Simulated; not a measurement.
# Pt4CS8O: the cost of one run

Computed with an electronic-structure code (DFT PBE+D3(BJ), scalar-relativistic, plane waves, PAW, unless a step's input says otherwise).

8 further runs of the same task are left out: 8 set aside as unsound or not needed. Runs told in other sessions of the task aren't counted.

### Step 1. Starting point

It takes space group P1 (No. 1, triclinic). The conventional cell has a = 7.083 Å, b = 7.083 Å, c = 20.484 Å, α = 90.00°, β = 90.00°, γ = 120.00°. Around Pt (site symmetry 1) lie 6 S at 2.39 Å. Pt (site symmetry 1) has 1 C at 1.87 Å and 6 S at 2.39 Å in its first shell of neighbours. S (site symmetry 1) is surrounded by 3 Pt at 2.39 Å. S (site symmetry 1) is surrounded by 1 C at 1.80 Å and 3 Pt at 2.39 Å. S (site symmetry 1) is surrounded by 1 O at 1.78 Å and 1 C at 1.80 Å and 3 Pt at 2.39 Å. Only part of the 14 independent sites is listed.

As a file:

```cif
data_structure
_symmetry_space_group_name_H-M 'P 1'
_symmetry_Int_Tables_number 1
_cell_length_a 7.0826
_cell_length_b 7.0826
_cell_length_c 20.4839
_cell_angle_alpha 90.000
_cell_angle_beta 90.000
_cell_angle_gamma 120.000
_cell_volume 889.88
loop_
_atom_site_label
_atom_site_type_symbol
_atom_site_fract_x
_atom_site_fract_y
_atom_site_fract_z
_atom_site_occupancy
Pt1 Pt 0.00000 0.00000 0.25591 1
Pt2 Pt 0.00000 0.50000 0.25591 1
Pt3 Pt 0.50000 0.00000 0.25591 1
Pt4 Pt 0.50000 0.50000 0.25591 1
S1 S 0.16667 0.33333 0.31654 1
S2 S 0.16667 0.83333 0.31654 1
S3 S 0.66667 0.33333 0.31654 1
S4 S 0.66667 0.83333 0.31654 1
S5 S 0.33333 0.16667 0.19528 1
S6 S 0.33333 0.66667 0.19528 1
S7 S 0.83333 0.16667 0.19528 1
S8 S 0.83333 0.66667 0.19528 1
C1 C 0.41667 0.83333 0.33216 1
O1 O 0.49856 0.83333 0.38120 1
```

This is the geometry of the first run shown, built on a cell relaxed beforehand with the same method.

### Step 2. What is varied

Atoms count from 1 in the order of the input.

CO stands on one site of a rigid substrate while its tilt and height are varied at a fixed bond length.

The axes are (1) tilt of the C13-O14 axis from the surface normal: 7 values from 0 to 90 °; (2) height of C13 above the plane of S5: 6 values from 0.32 to 1.87 Å.

Nothing else is relaxed. Points are written as (first, second).

### Step 3. Point (30°, 0.32 Å)

A dipole layer in the vacuum cancels the field that periodic copies would set up if the slab's two faces differ.

File input.yaml:

```yaml
crystal:
  lattice:
    - [7.0826093988, 0.0, 0.0]
    - [-3.5413046994, 6.1337196644, 0.0]
    - [0.0, 0.0, 20.4838788224]
  atoms:
    - { symbol: Pt, position: [0.0, 0.0, 0.2559056054] }
    - { symbol: Pt, position: [0.0, 0.5, 0.2559056054] }
    - { symbol: Pt, position: [0.5, 0.0, 0.2559056054] }
    - { symbol: Pt, position: [0.5, 0.5, 0.2559056054] }
    - { symbol: S, position: [0.1666666667, 0.3333333333, 0.3165356951] }
    - { symbol: S, position: [0.1666666667, 0.8333333333, 0.3165356951] }
    - { symbol: S, position: [0.6666666667, 0.3333333333, 0.3165356951] }
    - { symbol: S, position: [0.6666666667, 0.8333333333, 0.3165356951] }
    - { symbol: S, position: [0.3333333333, 0.1666666667, 0.1952755157] }
    - { symbol: S, position: [0.3333333333, 0.6666666667, 0.1952755157] }
    - { symbol: S, position: [0.8333333333, 0.1666666667, 0.1952755157] }
    - { symbol: S, position: [0.8333333333, 0.6666666667, 0.1952755157] }
    - { symbol: C, position: [0.4166666667, 0.8333333333, 0.3321577364] }
    - { symbol: O, position: [0.498557389, 0.8333333333, 0.381200668] }
basis:
  ecutwfc: 420
kpoints:
  mp_grid: { grid: [6, 6, 1] }
hamiltonian:
  xc: pbe
  pseudopotentials: { kind: paw, paw: { folder: soft_1 } }
  dispersion: d3bj
scf:
  occupations: { method: gaussian, width: 0.05 }
output:
  forces: true
  eigenvalues: true
efield:
  axis: 3
  dipole_correction: true
  ramp_width: 0.04
```

Launch:

```sh
> dft run input.yaml --threads 2 --pin off --max-ram 6144MiB --backend cpu --events-out ev --progress --plain --runs-dir out
```

**Question.** How long does this run take on 2 threads of Arm Neoverse N1, shared host, and how much memory does it need?

About 2.7 min, with a peak of 1.6 GiB.
